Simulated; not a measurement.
# HfCo (CsCl type): which electronic and magnetic state is lowest

Which start takes HfCo (CsCl type) lowest in energy?

Computed with an electronic-structure code (DFT PBE, scalar-relativistic, plane waves, PAW, unless a step's input says otherwise).

**1. The system as given**

It takes space group Pm-3m (No. 221, cubic). The conventional cell has a = 3.164 Å, b = 3.164 Å, c = 3.164 Å, α = 90.00°, β = 90.00°, γ = 90.00°. Hf (site symmetry m-3m) has 8 Co at 2.74 Å as nearest neighbours. Around Co (site symmetry m-3m) lie 8 Hf at 2.74 Å.

Coordinates:

```
Hf Co
1.0
     3.16400    0.00000    0.00000
     0.00000    3.16400    0.00000
     0.00000    0.00000    3.16400
Hf Co
1 1
Cartesian
  0.0000 0.0000 0.0000
  1.5820 1.5820 1.5820
```

The cell is the measured one, not relaxed. An earlier run on this cell at PBE gave 0.09 GPa at 15.837 Å³/atom (10×10×10 mesh), a metal on this mesh, moments in the atoms' spheres Hf -0.06; Co 0.95 μB.

**2. No spin polarisation**

File input.yaml:

```yaml
crystal:
  lattice:
    - [3.1639975046, 0.0, 0.0]
    - [0.0, 3.1639975046, 0.0]
    - [0.0, 0.0, 3.1639975046]
  atoms:
    - { symbol: Hf, position: [0.0, 0.0, 0.0] }
    - { symbol: Co, position: [0.5, 0.5, 0.5] }
basis:
  ecutwfc: 420
  ecutrho_ratio: 4
kpoints:
  mp_grid: { grid: [10, 10, 10] }
hamiltonian:
  xc: pbe
scf:
  occupations: { method: gaussian, width: 0.05 }
output:
  forces: true
  stress: true
  eigenvalues: true
```

Run with:

```bash
> dft run input.yaml --threads 4 --pin off --max-ram 9216MiB --backend cpu --events-out ev --progress --plain --runs-dir out
```

What it wrote, cut to the lines that bear on the results:

```text
Warning: RAYON_NUM_THREADS=4 ignored (pool sized by the plan → 4); use --threads N
[...]
Pseudopotentials: kind: paw
Pseudopotential: Hf, paw, valence charge 26, recommended cutoff 420 eV (normal), Hf.paw
Pseudopotential: Co, paw, valence charge 17, recommended cutoff 420 eV (normal), Co.paw
Functional definition: PBE
[...]
Crystal: 2 atoms, lattice volume = 31.674 Å³
Basis set: ecut = 420 eV, 619 PW (Γ), exchange–correlation on 48×48×48 points (8 copies of the dense FFT grid, shifted against one another)
Bands: 26, of which v1, the nominal top of the filled ones, is band 22 counted from 1 (21 counted from 0)
Symmetry: 48 space group operations
Space group: Pm-3m (ITA 221), of the structure as read, at distance tolerance 3.2e-5 Å
k-points: 56 of 1000
[...]
SCF iter   1: F=—  HF=-20848.229463 eV  |F-HF|=—  |Δ(HF+E_count)|=         —  Δρ=3.17e-3  dr2=1.76e-3  ethr=1.77e-3  ⟨swp⟩=5.0  Hψ=5104  notcnv=0
[...]
SCF iter   6: F=-20848.229617 eV  HF=-20848.229617 eV  |F-HF|=1.09e-8  |Δ(HF+E_count)|=   3.53e-7  Δρ=1.14e-5  dr2=2.70e-8  ethr=2.33e-10  ⟨swp⟩=5.8  Hψ=6991  notcnv=0
[...]
SCF converged after 6 iterations
Free energy (F): -20848.229617 eV
[...]
E sigma→0 (E₀):  -20848.227370 eV
Entropy (-TS):   -0.004494 eV (-2.247 meV/atom)
Fermi energy:    20.613445 eV
[...]
--- Forces (eV/Å), atoms counted from 1 ---
  atom   1  Hf    -0.00000000     0.00000000     0.00000000
  atom   2  Co     0.00000000    -0.00000000    -0.00000000
[...]
--- Stress (GPa, compression-positive) ---
       -2.013026       0.000000      -0.000000
        0.000000      -2.013026       0.000000
        0.000000       0.000000      -2.013026
  P = ⅓ Tr σ = -2.0130 GPa (-20.130 kbar)
--- Band table (eV; the first three rows and the last of 56) ---
  k-point 0: bands = ["-74.1714", "-41.3665", "-37.4645", "-37.4645", "-37.4645", "-9.8544", "-9.8544", "-9.8544", "8.6989", "8.6989", "8.6989", "8.7116", "8.7116", "8.7116", "8.7275", "12.4270", "16.9052", "16.9052", "19.2524", "19.2524", "19.2524", "21.7119", "21.7119", "25.8339", [...]
[...]
```

Wall time 0.5 s (4 threads of Intel Xeon 6975P-C (Granite Rapids), shared host); peak memory 0.39 GiB.

This gives: volume 15.837 Å³/atom, pressure -2.01 GPa, no gap.

**3. Antiferromagnetic, doubled cell, propagation vector (0, 0, 1/2)**

File input.yaml:

```yaml
crystal:
  lattice:
    - [3.1639975046, 0.0, 0.0]
    - [0.0, 3.1639975046, 0.0]
    - [0.0, 0.0, 6.3279950092]
  atoms:
    - { symbol: Hf, position: [0.0, 0.0, 0.0] }
    - { symbol: Co, position: [0.5, 0.5, 0.25], spin: 1.5 }
    - { symbol: Hf, position: [0.0, 0.0, 0.5] }
    - { symbol: Co, position: [0.5, 0.5, 0.75], spin: -1.5 }
basis:
  ecutwfc: 420
  ecutrho_ratio: 4
kpoints:
  mp_grid: { grid: [10, 10, 5] }
hamiltonian:
  xc: pbe
scf:
  occupations: { method: gaussian, width: 0.05 }
output:
  forces: true
  stress: true
  eigenvalues: true
  populations: true
  write_density: true
  write_potential: true
  elf: true
  volumetric_format: npy
magnetization:
  spin_polarized: true
```

Run with:

```bash
> dft run input.yaml --threads 4 --pin off --max-ram 9216MiB --backend cpu --events-out ev --progress --plain --runs-dir out
```

What it wrote, cut to the lines that bear on the results:

```text
Warning: RAYON_NUM_THREADS=4 ignored (pool sized by the plan → 4); use --threads N
[...]
[... 4 set-up lines as earlier in the session ...]
[...]
Crystal: 4 atoms, lattice volume = 63.349 Å³
Basis set: ecut = 420 eV, 1229 PW (Γ), exchange–correlation on 48×48×90 points (8 copies of the dense FFT grid, shifted against one another)
Bands: 54, of which v1, the nominal top of the filled ones, is band 43 counted from 1 (42 counted from 0)
Symmetry: 16 space group operations
Space group: P4/mmm (ITA 123), of the structure as read, at distance tolerance 4.0e-5 Å
Magnetic group: BNS 123.348 (UNI 1008), of the structure as read, at distance tolerance 4.0e-5 Å
k-points: 63 of 500
[...]
Starting moments: Σ|m| = 3 μB on 2 of 4 sites
Starting magnetic order: antiferromagnet; a translation exchanges its spin sublattices: spin-degenerate at every k-point
[...]
WARN: an SCF from ferromagnetic starting moments (0.00, -1.50, 0.00, -1.50 Bohr magnetons, atom by atom) was not made, by what the run has read of turns of its moments that order reads lower: the deck asks for what bars it, or types moments that do (magnetization.spin_polarized, in the [...]
Per-site moments (μB) at R_I (Å): [(5.211093817720099e-7, 1.1302921643038457), (0.8607924743046079, 1.1302921643038457), (5.211093816617896e-7, 1.1302921643038457), (-0.8607875023283139, 1.1302921643038457)]
Free energy (F): -41696.487049 eV
[...]
E sigma→0 (E₀):  -41696.484352 eV
Entropy (-TS):   -0.005394 eV (-1.349 meV/atom)
Fermi energy:    20.583358 eV
[...]
--- Forces (eV/Å), atoms counted from 1 ---
  atom   1  Hf     0.00000000     0.00000000     0.00000887
  atom   2  Co     0.00000000     0.00000000     0.00000000
  atom   3  Hf     0.00000000     0.00000000    -0.00000887
  atom   4  Co     0.00000000    -0.00000000     0.00000000
[...]
--- Stress (GPa, compression-positive) ---
       -1.193018       0.000000       0.000000
        0.000000      -1.193018       0.000000
        0.000000       0.000000       2.278987
  P = ⅓ Tr σ = -0.0357 GPa (-0.357 kbar)
--- Band table (eV; the first three rows and the last of 126) ---
[...]
--- Löwdin populations: 4 sites ---
  site symbol       q [e]    m [muB]
     0     Hf     26.0078     0.0000
     1     Co     16.7200     0.8476
     2     Hf     26.0078     0.0000
     3     Co     16.7200    -0.8476
  spilling = 0.006330 (of n_electrons = 86.000000)
```

Caution: the run may have ended on a state that is not the lowest.

It took 7.6 s on 4 threads of Intel Xeon 6975P-C (Granite Rapids), shared host; peak memory 0.7 GiB.

Read off: volume 15.837 Å³/atom, pressure -0.04 GPa, no gap, moments in the atoms' spheres Co 0.86, -0.86 μB.

Spin moments on the atoms, as numbers (put along z; the direction is arbitrary without spin–orbit coupling):

```csv
atom,x (μB),y (μB),z (μB)
Co2,0.00,0.00,0.86
Co4,0.00,0.00,-0.86
```

Density in a lattice plane of the grid's cell (edges 3.16 and 6.33 Å, at 0.000 of the third edge), which holds Hf.

Values in e/Å³, 12 rows by 6 columns:
```
11.21  3.65  0.33  0.19  0.33  3.65
 0.56  0.33  0.21  0.20  0.21  0.33
 0.18  0.19  0.20  0.19  0.20  0.19
 0.56  0.33  0.21  0.20  0.21  0.33
11.21  3.65  0.33  0.19  0.33  3.65
35.56 11.21  0.56  0.18  0.56 11.21
11.21  3.65  0.33  0.19  0.33  3.65
 0.56  0.33  0.21  0.20  0.21  0.33
 0.18  0.19  0.20  0.19  0.20  0.19
 0.56  0.33  0.21  0.20  0.21  0.33
11.21  3.65  0.33  0.19  0.33  3.65
35.56 11.21  0.56  0.18  0.56 11.21
```
Columns run along the first of these edges and rows up along the second, over one cell in 6 and 12 even steps from the bottom left corner. Atoms in the plane (fractional): Hf at (0.00, 0.00), Hf at (0.00, 0.50).

ELF in the same plane.

Ten even steps from ' ' (0.12) to '@' (0.84):
```
@@@@%%==    ..    ==%%@@
%%%%++..  ::--::  ..++%%
::..    ::======::    ..
    ..::====++====::..  
....--==++++++++++==--..
    ..::====++====::..  
::..    ::======::    ..
%%%%++..  ::--::  ..++%%
@@@@%%==    ..    ==%%@@
%%@@@@**    ..    **@@@@
@@@@%%==    ..    ==%%@@
%%%%++..  ::--::  ..++%%
::..    ::======::    ..
    ..::====++====::..  
....--==++++++++++==--..
    ..::====++====::..  
::..    ::======::    ..
%%%%++..  ::--::  ..++%%
@@@@%%==    ..    ==%%@@
%%@@@@**    ..    **@@@@
```
Columns run along the first of these edges and rows up along the second, over one cell in 12 and 20 even steps from the bottom left corner. Atoms in the plane (fractional): Hf at (0.00, 0.00), Hf at (0.00, 0.50).

Both are smooth fields of the valence electrons: close to the nuclei they are not physical.

Spin density (up less down) in a lattice plane of the grid's cell (edges 3.16 and 6.33 Å, at 0.000 of the third edge), which holds Hf.

Ten even steps from ' ' (-0.01 e/Å³) to '@' (0.01 e/Å³):
```
==--==**##########**==--
::--++##%%%%%%%%%%##++--
****####%%@@@@@@%%####**
@@%%%%%%%%@@@@@@%%%%%%%%
@@@@@@@@@@@@@@@@@@@@@@@@
@@%%%%%%%%@@@@@@%%%%%%%%
****####%%@@@@@@%%####**
::--++##%%%%%%%%%%##++--
==--==**##########**==--
++======================
++**++--::::::::::--++**
##**==::..........::==**
----::::..      ..::::--
  ........      ........
                        
  ........      ........
----::::..      ..::::--
##**==::..........::==**
++**++--::::::::::--++**
++======================
```
Columns run along the first of these edges and rows up along the second, over one cell in 12 and 20 even steps from the bottom left corner. Atoms in the plane (fractional): Hf at (0.00, 0.00), Hf at (0.00, 0.50).

Outside the cores ELF peaks at 0.49 on the Co–Co line, 1.6 Å from Co; 0.46 between the atoms, 1.7 Å from Co.

ELF in the plane through atom 1 (Hf) and two of its nearest Co neighbours, 7.2 Å on a side, that atom in the middle and its first bond to the right.

Ten even steps from ' ' (0.11) to '@' (0.97):
```
..      ::::::......  ..------..    ..      ..::::
##**--  ..::....::--..  ..::..  --**##**==    ::..
%%%%**::  ....--%%@@##::....  ::##%%%%%%##--  ....
%%%%**::  ....--%%@@%%--....  ::##%%%%%%##--  ....
##**--  ..::    ::--::....::..  --**####==..  ::..
....  ..----::..  ......::::..      ....  ..::----
......::::--------::..          ..........::::::--
::......    ::--..  ..==++--..  ..--::......    ..
..::++##==....::  ::**%%%%%%**..  ::....==##++..  
..==@@@@@@--....  --##%%##%%##--  ....--@@@@@@==..
  ..++##==....::  ..**%%%%%%**::  ::....==##++::..
..    ......::--..  ..--++==..  ..--::    ......::
--::::::..........          ..::--------::::......
----::..  ....      ..::::......  ..::----..  ....
..::  ..==####**--  ..::....::--::    ::..  --**##
....  --##%%%%%%##::  ....--%%@@%%--....  ::**%%%%
....  --##%%%%%%##::  ....::##@@%%--....  ::**%%%%
..::    ==**##**--  ..::..  ..--::....::..  --**##
::::..      ..    ..------..  ......::::::      ..
```
Atoms in the plane (Å from the middle): Co (-2.7, 0.0), Co (-0.9, 2.6), Hf (-1.8, -2.6), Co (0.9, -2.6), Hf (0.0, 0.0), Co (2.7, 0.0), Hf (1.8, 2.6).

[end of part 1 of 2]
